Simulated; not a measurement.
# BiH3: a trial structure relaxed

Aim: relax BiH3 from this start, Ni3Sn (D0_19) type (P6_3/mmc, No. 194), and see where it ends.

Method: DFT PBE, scalar-relativistic, plane waves, PAW.

### Step 1. The structure to begin with

Symmetry: P6_3/mmc, No. 194, hexagonal system. Conventional cell: a = 5.228 Å, b = 5.228 Å, c = 4.197 Å, α = 90.00°, β = 90.00°, γ = 120.00°. Bi (site symmetry -6m2) has 12 H at 2.58 to 2.61 Å as nearest neighbours. H (site symmetry mm2) is surrounded by 4 Bi at 2.58 to 2.61 Å and 8 H at 2.59 to 2.62 Å.

Coordinates:

```xyz
8
Lattice="5.2284 0.0000 0.0000 -2.6142 4.5279 0.0000 0.0000 0.0000 4.1966" Properties=species:S:1:pos:R:3 pbc="T T T"
Bi    0.0000    3.0186    1.0491
Bi    2.6142    1.5093    3.1474
H     2.6142    3.0156    1.0491
H    -1.3045    3.7717    3.1474
H     1.3097    0.7562    1.0491
H     0.0000    1.5123    3.1474
H     3.9187    0.7562    1.0491
H     1.3045    3.7717    3.1474
```

### Step 2. Quick check of gap, pressure and forces

input.yaml

```yaml
crystal:
  lattice:
    - [5.2283635367, 0.0, 0.0]
    - [-2.6141817684, 4.527895643, 0.0]
    - [0.0, 0.0, 4.1965684345]
  atoms:
    - { symbol: Bi, position: [0.3333333333, 0.6666666667, 0.25] }
    - { symbol: Bi, position: [0.6666666667, 0.3333333333, 0.75] }
    - { symbol: H, position: [0.833, 0.666, 0.25] }
    - { symbol: H, position: [0.167, 0.833, 0.75] }
    - { symbol: H, position: [0.334, 0.167, 0.25] }
    - { symbol: H, position: [0.167, 0.334, 0.75] }
    - { symbol: H, position: [0.833, 0.167, 0.25] }
    - { symbol: H, position: [0.666, 0.833, 0.75] }
basis:
  ecutwfc: 420
kpoints:
  mp_grid: { grid: [6, 6, 4] }
hamiltonian:
  xc: pbe
scf:
  occupations: { method: gaussian, width: 0.1 }
  lower_state_search: "off"
output:
  forces: true
  stress: true
  eigenvalues: true
```

Launch:

```console
> dft run input.yaml --threads 1 --pin off --max-ram 2560MiB --backend cpu --events-out ev --progress --plain --runs-dir out
```

The program printed (excerpt; [...] marks lines left out):

```text
Warning: RAYON_NUM_THREADS=1 ignored (pool sized by the plan → 1); use --threads N
[...]
Pseudopotentials: kind: paw
Pseudopotential: Bi, paw, valence charge 15, recommended cutoff 420 eV (normal), Bi.paw
Pseudopotential: H, paw, valence charge 1, recommended cutoff 420 eV (normal), H.paw
Functional definition: PBE
[...]
Crystal: 8 atoms, lattice volume = 99.347 Å³
Basis set: ecut = 420 eV, 1941 PW (Γ), exchange–correlation on 72×72×60 points (8 copies of the dense FFT grid, shifted against one another)
Bands: 26, of which v1, the nominal top of the filled ones, is band 18 counted from 1 (17 counted from 0)
Symmetry: 24 space group operations
Space group: P63/mmc (ITA 194), of the structure as read, at distance tolerance 4.6e-5 Å
[...]
Fermi energy:    6.406964 eV
[...]
--- Forces (eV/Å), atoms counted from 1 ---
  atom   1  Bi    -0.00000000    -0.00000000     0.00000000
  atom   2  Bi     0.00000000     0.00000000     0.00000000
  atom   3  H      0.00000000    -0.41614136     0.00000000
  atom   4  H      0.36038899    -0.20807068     0.00000000
  atom   5  H      0.36038899     0.20807068     0.00000000
  atom   6  H     -0.00000000     0.41614136     0.00000000
  atom   7  H     -0.36038899     0.20807068     0.00000000
  atom   8  H     -0.36038899    -0.20807068     0.00000000
[...]
--- Stress (GPa, compression-positive) ---
       -8.874040      -0.000000       0.000000
        0.000000      -8.874040       0.000000
        0.000000       0.000000      -8.501135
  P = ⅓ Tr σ = -8.7497 GPa (-87.497 kbar)
--- Band table (eV; the first three rows and the last of 21) ---
[... band rows left out ...]
[...]
```

Run time: 3.2 s. Hardware: 1 thread of Intel Xeon Platinum 8488C (Sapphire Rapids), shared host; peak memory 0.38 GiB.

Read-out: pressure -8.7 GPa, largest force 0.42 eV/Å, gap on this mesh none (metal). Stress or forces are large, so a loose relaxation on a coarse mesh comes first.

### Step 3. Coarse relaxation

Edit input.yaml of step 2 so:

```diff
@@ -27 +27,6 @@
   eigenvalues: true
+relax:
+  adjacent_minimum: "off"
+  f_tol: 0.04
+  max_steps: 70
+  cell: { stress_tol: 0.4 }
```

Launch:

```console
> dft run input.yaml --threads 1 --pin off --max-ram 2560MiB --backend cpu --events-out ev --progress --plain --runs-dir out
```

The program printed:

```text
Warning: RAYON_NUM_THREADS=1 ignored (pool sized by the plan → 1); use --threads N
Engine: dft, x86_64-unknown-linux-gnu
[... 4 set-up lines as earlier in the session ...]
  parameter kappa = 0.804
  parameter beta = 0.06672455060314922
  exchange = pbe_x(kappa = kappa, mu = beta*pi^2/3)
  correlation = pbe_c(beta = beta)
Crystal: 8 atoms, lattice volume = 99.347 Å³
Basis set: ecut = 420 eV, 1941 PW (Γ), exchange–correlation on 72×72×60 points (8 copies of the dense FFT grid, shifted against one another)
Bands: 26, of which v1, the nominal top of the filled ones, is band 18 counted from 1 (17 counted from 0)
[... 2 set-up lines as earlier in the session ...]
k-points: 21 of 144
Non-local potential: Bi, projectors of the file, l = 0: 2, l = 1: 2, l = 2: 2, l = 3: 2
Non-local potential: H, projectors of the file, l = 0: 2, l = 1: 1
PAW form: soft (Blöchl's): semilocal exchange-correlation on the pseudo side does not see the compensation charge
PAW one-centre angular grid: Bi, 590 points (default); XC on 64 Gauss nodes
PAW one-centre angular grid: H, 110 points (default); XC on 64 Gauss nodes
Initial density: superposition of atomic densities (neutral atoms: chi_scale 0, normalization atom), corrected by the library's trained network
Initial wavefunctions: pseudopotential atomic-orbital guess
Functional: x = pbe(κ = 0.804, μ = 0.2195149727645171), c = pbe(β = 0.06672455060314922)
SCF iter   1: F=—  HF=-24881.296020 eV  |F-HF|=—  |Δ(HF+E_count)|=         —  Δρ=4.70e-3  dr2=3.27e-2  ethr=1.77e-3  ⟨swp⟩=7.7  Hψ=2857  notcnv=0  defer=2
preconditioner: auto → Kerker (q_TF=auto, 2.304 Å⁻¹)  [metal: Δε(μ)=0.074 eV  Ē_g=8.993 eV  σ=0.100 eV  W_gap=0.40  n_scr=20 (ndim 8)  ℏωp=14.9 eV  f_vac=0.000  D(μ)=1.23/eV (n_scr^D=6)]
SCF iter   2: F=—  HF=-24881.287989 eV  |F-HF|=—  |Δ(HF+E_count)|=   8.03e-3  Δρ=1.89e-3  dr2=6.69e-3  ethr=9.08e-5  ⟨swp⟩=1.0  Hψ=714  notcnv=0  defer=1
SCF iter   3: F=—  HF=-24881.286916 eV  |F-HF|=—  |Δ(HF+E_count)|=   1.07e-3  Δρ=4.98e-4  dr2=1.66e-4  ethr=1.86e-5  ⟨swp⟩=2.4  Hψ=631  notcnv=0  defer=1
SCF iter   4: F=—  HF=-24881.286937 eV  |F-HF|=—  |Δ(HF+E_count)|=   2.10e-5  Δρ=1.91e-4  dr2=7.98e-5  ethr=4.62e-7  ⟨swp⟩=3.0  Hψ=961  notcnv=0  defer=1
SCF iter   5: F=—  HF=-24881.286905 eV  |F-HF|=—  |Δ(HF+E_count)|=   3.17e-5  Δρ=6.71e-5  dr2=9.17e-6  ethr=2.22e-7  ⟨swp⟩=2.7  Hψ=908  notcnv=0  defer=1
SCF iter   6: F=—  HF=-24881.286906 eV  |F-HF|=—  |Δ(HF+E_count)|=   1.05e-6  Δρ=3.47e-5  dr2=1.55e-6  ethr=2.55e-8  ⟨swp⟩=2.0  Hψ=890  notcnv=0  defer=1
SCF iter   7: F=-24881.286906 eV  HF=-24881.286906 eV  |F-HF|=4.05e-8  |Δ(HF+E_count)|=   3.42e-8  Δρ=8.33e-6  dr2=9.77e-8  ethr=2.78e-10  ⟨swp⟩=8.5  Hψ=2858  notcnv=0
SCF 1 converged in 7 iterations: F = -24881.286906 eV  dr2 = 9.77e-8
relax step   1: F+E_penalty+E_count = -24881.28690586 eV  Δ(F+E_penalty+E_count) = +0.000e0 eV  max|allowed force component| = 4.161e-1 eV/Å  Δτ_max = 0.0000 Å  P = -8.750 GPa  Ω = 99.347 Å³  (7 SCF iters, dr2 threshold 1.00e-7 eV, accepted)
Crystal: 8 atoms, lattice volume = 85.736 Å³
Basis set: ecut = 420 eV, 1675 PW (Γ), exchange–correlation on 72×72×60 points (8 copies of the dense FFT grid, shifted against one another)
Initial density: handed on by an earlier stage of this run
Initial wavefunctions: those handed on with the density
iter 1 solved again at ethr=3.09e-4 eV; its pass at ethr=3.10e-3 eV (dr2=1.11e-1 eV) is discarded
SCF iter   1: F=—  HF=-24881.903265 eV  |F-HF|=—  |Δ(HF+E_count)|=         —  Δρ=1.21e-2  dr2=1.11e-1  ethr=3.09e-4  ⟨swp⟩=1.2  Hψ=3216  notcnv=0
preconditioner: auto → Resta (q_TF=auto, 2.361 Å⁻¹)  ε∞=2.5  [insulator: Δε(μ)=0.177 eV  Ē_g=19.827 eV  σ=0.100 eV  W_gap=0.61  n_scr=20 (ndim 8)  ℏωp=24.1 eV  f_vac=0.000  D(μ)=1.32/eV (n_scr^D=8)  ε∞_Penn≈2.5]
SCF iter   2: F=—  HF=-24881.878733 eV  |F-HF|=—  |Δ(HF+E_count)|=   2.45e-2  Δρ=4.96e-3  dr2=2.02e-2  ethr=3.08e-4  ⟨swp⟩=1.0  Hψ=546  notcnv=0
preconditioner: auto → Kerker (q_TF=auto, 2.361 Å⁻¹)  [metal: Δε(μ)=0.110 eV  Ē_g=19.867 eV  σ=0.100 eV  W_gap=0.48  n_scr=20 (ndim 8)  ℏωp=24.1 eV  f_vac=0.000  D(μ)=1.71/eV (n_scr^D=8)]
SCF iter   3: F=—  HF=-24881.874296 eV  |F-HF|=—  |Δ(HF+E_count)|=   4.44e-3  Δρ=8.81e-4  dr2=1.61e-3  ethr=5.61e-5  ⟨swp⟩=2.0  Hψ=605  notcnv=0
SCF iter   4: F=—  HF=-24881.874038 eV  |F-HF|=—  |Δ(HF+E_count)|=   2.58e-4  Δρ=2.82e-4  dr2=1.10e-4  ethr=4.48e-6  ⟨swp⟩=2.0  Hψ=644  notcnv=0
SCF iter   5: F=—  HF=-24881.874092 eV  |F-HF|=—  |Δ(HF+E_count)|=   5.42e-5  Δρ=1.02e-4  dr2=1.61e-5  ethr=3.06e-7  ⟨swp⟩=2.0  Hψ=642  notcnv=0
SCF iter   6: F=-24881.874104 eV  HF=-24881.874104 eV  |F-HF|=6.05e-7  |Δ(HF+E_count)|=   1.13e-5  Δρ=2.16e-5  dr2=4.74e-7  ethr=2.22e-9  ⟨swp⟩=5.4  Hψ=2720  notcnv=0
SCF 2 converged in 6 iterations: F = -24881.874104 eV  dr2 = 4.74e-7
relax step   2: F+E_penalty+E_count = -24881.87410438 eV  Δ(F+E_penalty+E_count) = -5.872e-1 eV  max|allowed force component| = 1.176e-1 eV/Å  Δτ_max = 0.0847 Å  P = -0.527 GPa  Ω = 85.736 Å³  energy of the carried Pulay correction = +1.156e-2 eV  (6 SCF iters, dr2 threshold 8.00e-7 eV, accepted)
Crystal: 8 atoms, lattice volume = 85.199 Å³
iter 1 solved again at ethr=2.25e-5 eV; its pass at ethr=3.10e-3 eV (dr2=8.10e-3 eV) is discarded
SCF iter   1: F=—  HF=-24881.895589 eV  |F-HF|=—  |Δ(HF+E_count)|=         —  Δρ=2.70e-3  dr2=8.37e-3  ethr=2.25e-5  ⟨swp⟩=1.9  Hψ=2915  notcnv=0
preconditioner: auto → Kerker (q_TF=auto, 2.363 Å⁻¹)  [metal: Δε(μ)=0.063 eV  Ē_g=19.936 eV  σ=0.100 eV  W_gap=0.33  n_scr=20 (ndim 8)  ℏωp=24.1 eV  f_vac=0.001  D(μ)=1.71/eV (n_scr^D=8)]
SCF iter   2: F=—  HF=-24881.894226 eV  |F-HF|=—  |Δ(HF+E_count)|=   1.36e-3  Δρ=1.64e-3  dr2=3.83e-3  ethr=2.25e-5  ⟨swp⟩=1.0  Hψ=546  notcnv=0
SCF iter   3: F=—  HF=-24881.892784 eV  |F-HF|=—  |Δ(HF+E_count)|=   1.44e-3  Δρ=3.05e-4  dr2=1.59e-4  ethr=1.06e-5  ⟨swp⟩=2.0  Hψ=666  notcnv=0
SCF iter   4: F=—  HF=-24881.892804 eV  |F-HF|=—  |Δ(HF+E_count)|=   2.04e-5  Δρ=1.03e-4  dr2=1.03e-5  ethr=4.42e-7  ⟨swp⟩=2.0  Hψ=670  notcnv=0
SCF iter   5: F=—  HF=-24881.892814 eV  |F-HF|=—  |Δ(HF+E_count)|=   1.03e-5  Δρ=3.11e-5  dr2=8.32e-7  ethr=2.85e-8  ⟨swp⟩=2.0  Hψ=691  notcnv=0
SCF iter   6: F=-24881.892816 eV  HF=-24881.892816 eV  |F-HF|=4.64e-8  |Δ(HF+E_count)|=   1.67e-6  Δρ=8.90e-6  dr2=1.28e-7  ethr=2.22e-9  ⟨swp⟩=5.7  Hψ=2247  notcnv=0
SCF 3 converged in 6 iterations: F = -24881.892816 eV  dr2 = 1.28e-7
relax step   3: F+E_penalty+E_count = -24881.89281609 eV  Δ(F+E_penalty+E_count) = -1.871e-2 eV  max|allowed force component| = 3.550e-2 eV/Å  Δτ_max = 0.0380 Å  P = +0.280 GPa  Ω = 85.199 Å³  energy of the carried Pulay correction = +1.205e-2 eV  (6 SCF iters, dr2 threshold 8.00e-7 eV, accepted)
Crystal: 8 atoms, lattice volume = 85.694 Å³
Basis set: ecut = 420 eV, 1687 PW (Γ), exchange–correlation on 72×72×60 points (8 copies of the dense FFT grid, shifted against one another)
iter 1 solved again at ethr=1.73e-5 eV; its pass at ethr=3.10e-3 eV (dr2=6.22e-3 eV) is discarded
SCF iter   1: F=—  HF=-24881.903352 eV  |F-HF|=—  |Δ(HF+E_count)|=         —  Δρ=2.40e-3  dr2=6.26e-3  ethr=1.73e-5  ⟨swp⟩=1.8  Hψ=2974  notcnv=0
preconditioner: auto → Resta (q_TF=auto, 2.361 Å⁻¹)  ε∞=2.5  [insulator: Δε(μ)=0.110 eV  Ē_g=19.958 eV  σ=0.100 eV  W_gap=0.56  n_scr=20 (ndim 8)  ℏωp=24.1 eV  f_vac=0.006  D(μ)=1.08/eV (n_scr^D=6)  ε∞_Penn≈2.5]
SCF iter   2: F=—  HF=-24881.901904 eV  |F-HF|=—  |Δ(HF+E_count)|=   1.45e-3  Δρ=1.19e-3  dr2=1.37e-3  ethr=1.73e-5  ⟨swp⟩=1.4  Hψ=568  notcnv=0
SCF iter   3: F=—  HF=-24881.901490 eV  |F-HF|=—  |Δ(HF+E_count)|=   4.13e-4  Δρ=1.03e-4  dr2=9.52e-6  ethr=3.80e-6  ⟨swp⟩=2.0  Hψ=667  notcnv=0
SCF iter   4: F=—  HF=-24881.901506 eV  |F-HF|=—  |Δ(HF+E_count)|=   1.56e-5  Δρ=2.47e-5  dr2=4.02e-7  ethr=2.22e-9  ⟨swp⟩=7.5  Hψ=2900  notcnv=0
SCF iter   5: F=-24881.901506 eV  HF=-24881.901506 eV  |F-HF|=1.91e-9  |Δ(HF+E_count)|=   1.27e-7  Δρ=5.09e-6  dr2=1.94e-8  ethr=1.12e-9  ⟨swp⟩=2.7  Hψ=1890  notcnv=0
SCF 4 converged in 5 iterations: F = -24881.901506 eV  dr2 = 1.94e-8
relax step   4: F+E_penalty+E_count = -24881.90150595 eV  Δ(F+E_penalty+E_count) = -8.690e-3 eV  max|allowed force component| = 1.693e-2 eV/Å  Δτ_max = 0.0302 Å  P = +0.550 GPa  Ω = 85.694 Å³  energy of the carried Pulay correction = +1.160e-2 eV  (5 SCF iters, dr2 threshold 8.00e-7 eV, accepted)
Crystal: 8 atoms, lattice volume = 86.783 Å³
Basis set: ecut = 420 eV, 1711 PW (Γ), exchange–correlation on 72×72×60 points (8 copies of the dense FFT grid, shifted against one another)
iter 1 solved again at ethr=4.78e-6 eV; its pass at ethr=3.10e-3 eV (dr2=1.72e-3 eV) is discarded
SCF iter   1: F=—  HF=-24881.906905 eV  |F-HF|=—  |Δ(HF+E_count)|=         —  Δρ=1.37e-3  dr2=1.82e-3  ethr=4.78e-6  ⟨swp⟩=1.9  Hψ=3422  notcnv=0
preconditioner: auto → Resta (q_TF=auto, 2.356 Å⁻¹)  ε∞=2.4  [insulator: Δε(μ)=0.120 eV  Ē_g=19.932 eV  σ=0.100 eV  W_gap=0.60  n_scr=20 (ndim 8)  ℏωp=23.9 eV  f_vac=0.009  D(μ)=0.66/eV (n_scr^D=0)  ε∞_Penn≈2.4]
SCF iter   2: F=—  HF=-24881.906582 eV  |F-HF|=—  |Δ(HF+E_count)|=   3.23e-4  Δρ=6.83e-4  dr2=3.85e-4  ethr=4.78e-6  ⟨swp⟩=1.4  Hψ=577  notcnv=0
SCF iter   3: F=—  HF=-24881.906511 eV  |F-HF|=—  |Δ(HF+E_count)|=   7.09e-5  Δρ=1.05e-4  dr2=8.31e-6  ethr=1.07e-6  ⟨swp⟩=1.8  Hψ=639  notcnv=0
SCF iter   4: F=-24881.906512 eV  HF=-24881.906512 eV  |F-HF|=7.36e-9  |Δ(HF+E_count)|=   1.27e-7  Δρ=1.96e-5  dr2=2.87e-7  ethr=2.22e-9  ⟨swp⟩=7.3  Hψ=2809  notcnv=0
SCF 5 converged in 4 iterations: F = -24881.906512 eV  dr2 = 2.87e-7
relax step   5: F+E_penalty+E_count = -24881.90651161 eV  Δ(F+E_penalty+E_count) = -5.006e-3 eV  max|allowed force component| = 6.909e-3 eV/Å  Δτ_max = 0.0072 Å  P = +0.196 GPa  Ω = 86.783 Å³  energy of the carried Pulay correction = +1.061e-2 eV  (4 SCF iters, dr2 threshold 8.00e-7 eV, accepted)
Basis set: ecut = 420 eV, 1711 PW (Γ), exchange–correlation on 72×72×54 points (8 copies of the dense FFT grid, shifted against one another)
Initial wavefunctions: pseudopotential atomic-orbital guess (no wavefunctions were taken with the density)
iter 1 solved again at ethr=2.14e-7 eV; its pass at ethr=3.10e-3 eV (dr2=7.72e-5 eV) is discarded
SCF iter   1: F=—  HF=-24881.898656 eV  |F-HF|=—  |Δ(HF+E_count)|=         —  Δρ=3.05e-4  dr2=9.71e-6  ethr=2.14e-7  ⟨swp⟩=3.2  Hψ=4364  notcnv=0
preconditioner: auto → Resta (q_TF=auto, 2.356 Å⁻¹)  ε∞=2.4  [insulator: Δε(μ)=0.118 eV  Ē_g=19.923 eV  σ=0.100 eV  W_gap=0.59  n_scr=20 (ndim 8)  ℏωp=23.9 eV  f_vac=0.008  D(μ)=0.68/eV (n_scr^D=0)  ε∞_Penn≈2.4]
SCF iter   2: F=—  HF=-24881.898692 eV  |F-HF|=—  |Δ(HF+E_count)|=   3.64e-5  Δρ=1.57e-4  dr2=2.35e-6  ethr=2.70e-8  ⟨swp⟩=2.0  Hψ=687  notcnv=0
SCF iter   3: F=—  HF=-24881.898726 eV  |F-HF|=—  |Δ(HF+E_count)|=   3.38e-5  Δρ=1.34e-5  dr2=3.19e-8  ethr=6.53e-9  ⟨swp⟩=2.0  Hψ=719  notcnv=0
SCF iter   4: F=-24881.898726 eV  HF=-24881.898726 eV  |F-HF|=1.72e-9  |Δ(HF+E_count)|=   1.06e-7  Δρ=1.32e-6  dr2=1.12e-9  ethr=1.42e-11  ⟨swp⟩=7.3  Hψ=2766  notcnv=0
SCF 6 converged in 4 iterations: F = -24881.898726 eV  dr2 = 1.12e-9
relax step   6: F+E_penalty+E_count = -24881.89872609 eV  Δ(F+E_penalty+E_count) = +7.786e-3 eV  max|allowed force component| = 6.218e-3 eV/Å  Δτ_max = 0.0000 Å  P = +0.131 GPa  Ω = 86.783 Å³  stress off target by 2.21e-1 GPa  SCF on the basis re-selected at this cell (its energy is not comparable with the rows above)  (4 SCF iters)
basis re-selected at this cell: Δ(F+E_penalty+E_count) = +7.786e-3 eV, ΔP = -0.065 GPa vs the last step (what re-selecting the basis moved, of the pressure what is left beyond the Pulay correction that the steps carried, after the strain that the cell walked since its last selection, with what the two solves' SCF thresholds leave and, on support functions, any second-order correction that the steps lacked; it is no measure of the basis error at this ecutwfc). The dense FFT grid was sized anew with the basis: this SCF ran on 36×36×27 points, the steps before it on 36×36×30, so part of this shift can come from that change (see relax.cell in the input reference). This SCF's stress stands 2.21e-1 GPa from its target on what of the cell is left free (relax.cell.stress_tol is 4.00e-1 GPa) and its largest allowed force component is 6.22e-3 eV/Å (relax.f_tol is 4.00e-2 eV/Å): within both
SCF converged after 4 iterations
Free energy (F): -24881.898726 eV
Harris-Foulkes:  -24881.898726 eV  (|F-HF|=1.72e-9)
Internal energy: -24881.895333 eV  (E = F + TS)
E sigma→0 (E₀):  -24881.897030 eV
Entropy (-TS):   -0.003393 eV (-0.424 meV/atom)
Fermi energy:    8.059009 eV
--- Per-component energies (eV) ---
  E_band       = -252.119632
  E_kinetic    = 678.780882
  E_local      = -3244.595854  (includes V_loc(G=0)·N_el)
  E_nonlocal   = 1133.699156
  E_hartree    = 1056.691307
  E_xc         = -355.598210
  E_vxc        = -356.873597  (∫ρ·V_xc dr)
  E_paw        = -21329.132758  (= ΣΔE_a)
  E_vpaw       = -576.505193  (= ΣTr[D̂ρ^β])
  E_aug_tail   = -0.006950  (compensation charges beyond the density's cutoff)
  E_ewald      = -2821.732905
  E_smearing   = -0.003393  (= −TS)
  E_closure    = -0.000000  (closes the sum)
  Σ components = -24881.898726   (vs F -24881.898726, Δ=0.00e0)
--- Forces (eV/Å), atoms counted from 1 ---
  atom   1  Bi     0.00000000    -0.00000000     0.00000000
  atom   2  Bi    -0.00000000     0.00000000     0.00000000
  atom   3  H      0.00000000    -0.00621765     0.00000000
  atom   4  H      0.00538464    -0.00310882     0.00000000
  atom   5  H      0.00538464     0.00310882     0.00000000
  atom   6  H     -0.00000000     0.00621765     0.00000000
  atom   7  H     -0.00538464     0.00310882     0.00000000
  atom   8  H     -0.00538464    -0.00310882     0.00000000
  max |Σ_I F_I| component: 8.67e-18 eV/Å
--- Stress (GPa, compression-positive) ---
        0.086719       0.000000       0.000000
        0.000000       0.086719       0.000000
        0.000000       0.000000       0.220721
  P = ⅓ Tr σ = 0.1314 GPa (1.314 kbar)
--- Band table (eV; the first three rows and the last of 21) ---
  k-point 0: bands = ["-15.0273", "-15.0102", "-15.0102", "-15.0001", "-15.0001", "-14.9846", "-14.9846", "-14.9322", "-14.9023", "-14.9023", "-5.4312", "-1.1043", "4.2345", "4.2345", "5.1188", "5.1188", "5.8856", "7.1740", "7.9561", "11.5859", "11.5859", "11.8474", "12.5105", "12.5105", "14.1466", "18.1642"]
  k-point 1: bands = ["-15.0496", "-15.0496", "-15.0252", "-15.0252", "-14.9856", "-14.9406", "-14.9406", "-14.9175", "-14.9000", "-14.9000", "-4.8218", "-1.3490", "2.9750", "4.9483", "4.9483", "5.6942", "5.6942", "6.0616", "9.9302", "9.9302", "10.1774", "10.1774", "11.0975", "11.6755", "16.4768", "18.1392"]
  k-point 2: bands = ["-15.0587", "-15.0587", "-15.0587", "-15.0587", "-14.9232", "-14.9232", "-14.9081", "-14.9081", "-14.9081", "-14.9081", "-3.1067", "-3.1067", "3.3447", "3.3447", "6.7439", "6.7439", "6.7439", "6.7439", "7.7603", "7.7603", "7.7603", "7.7603", "12.4232", "12.4232", "18.6194", "18.6194"]
  k-point 20: bands = ["-15.0196", "-15.0196", "-14.9878", "-14.9878", "-14.9875", "-14.9875", "-14.9457", "-14.9457", "-14.9130", "-14.9130", "-2.4084", "-2.4084", "1.1865", "1.1865", "3.9832", "3.9832", "7.5079", "7.5079", "10.1791", "10.1791", "11.7981", "11.7981", "15.8828", "15.8828", "16.4301", "16.4301"]
--- Relaxed structure (5 steps of the walk, 5 accepted, 1 SCFs on fresh bases) ---
  F+E_penalty+E_count = -24881.89872609 eV   max|allowed force component| = 6.218e-3 eV/Å   (the final SCF, on the basis selected at the relaxed cell)
  cell:  # Å, volume = 86.7831 Å³
    - [5.063083514491137, 2.7954884865526728e-11, 0.0]
    - [-2.531541757269778, 4.384758945017544, 0.0]
    - [0.0, 0.0, 3.9090765126094675]
  atoms:
    - { symbol: Bi, position: [0.3333333333333332, 0.6666666666666669, 0.25] }
    - { symbol: Bi, position: [0.6666666666666667, 0.33333333333333337, 0.7500000000000001] }
    - { symbol: H, position: [0.8153113372499703, 0.6306226744999405, 0.25] }
    - { symbol: H, position: [0.18468866275002976, 0.8153113372499703, 0.7500000000000001] }
    - { symbol: H, position: [0.36937732550005953, 0.1846886627500298, 0.25] }
    - { symbol: H, position: [0.18468866275002976, 0.36937732550005964, 0.7500000000000001] }
    - { symbol: H, position: [0.8153113372499702, 0.18468866275002976, 0.25] }
    - { symbol: H, position: [0.6306226744999404, 0.8153113372499702, 0.7500000000000001] }
```

It took 20 s on 1 thread of Intel Xeon Platinum 8488C (Sapphire Rapids), shared host; peak memory 0.4 GiB.

Step by step:

| step | energy from step 1 (eV/cell) | largest force component (eV/Å) | pressure (GPa) | volume (Å³) |
| --- | --- | --- | --- | --- |
| 1 | 0.0000 | 0.4161 | -8.75 | 99.35 |
| 2 | -0.5872 | 0.1176 | -0.53 | 85.74 |
| 3 | -0.6059 | 0.0355 | 0.28 | 85.20 |
| 4 | -0.6146 | 0.0169 | 0.55 | 85.69 |
| 5 | -0.6196 | 0.0069 | 0.20 | 86.78 |
| 6 | -0.6118 | 0.0062 | 0.13 | 86.78 |

Step 1 is the start. Step 6 repeats the geometry before it on a plane-wave basis chosen anew for that cell, so its energy need not be comparable with the rows above.

|  | before | after | change |
| --- | --- | --- | --- |
| a (Å) | 5.228 | 5.063 | -3.2 % |
| b (Å) | 5.228 | 5.063 | -3.2 % |
| c (Å) | 4.197 | 3.909 | -6.9 % |
| volume (Å³/atom) | 12.42 | 10.85 | -12.6 % |
| shortest distance (Å) | 2.583 | 2.258 | -12.6 % |
| space group (0.01 Å) | P6_3/mmc | P6_3/mmc | same |

The run keeps the 24 symmetry operations of the start, so it could not have lowered the symmetry.

(Continued in part 2 of 3.)
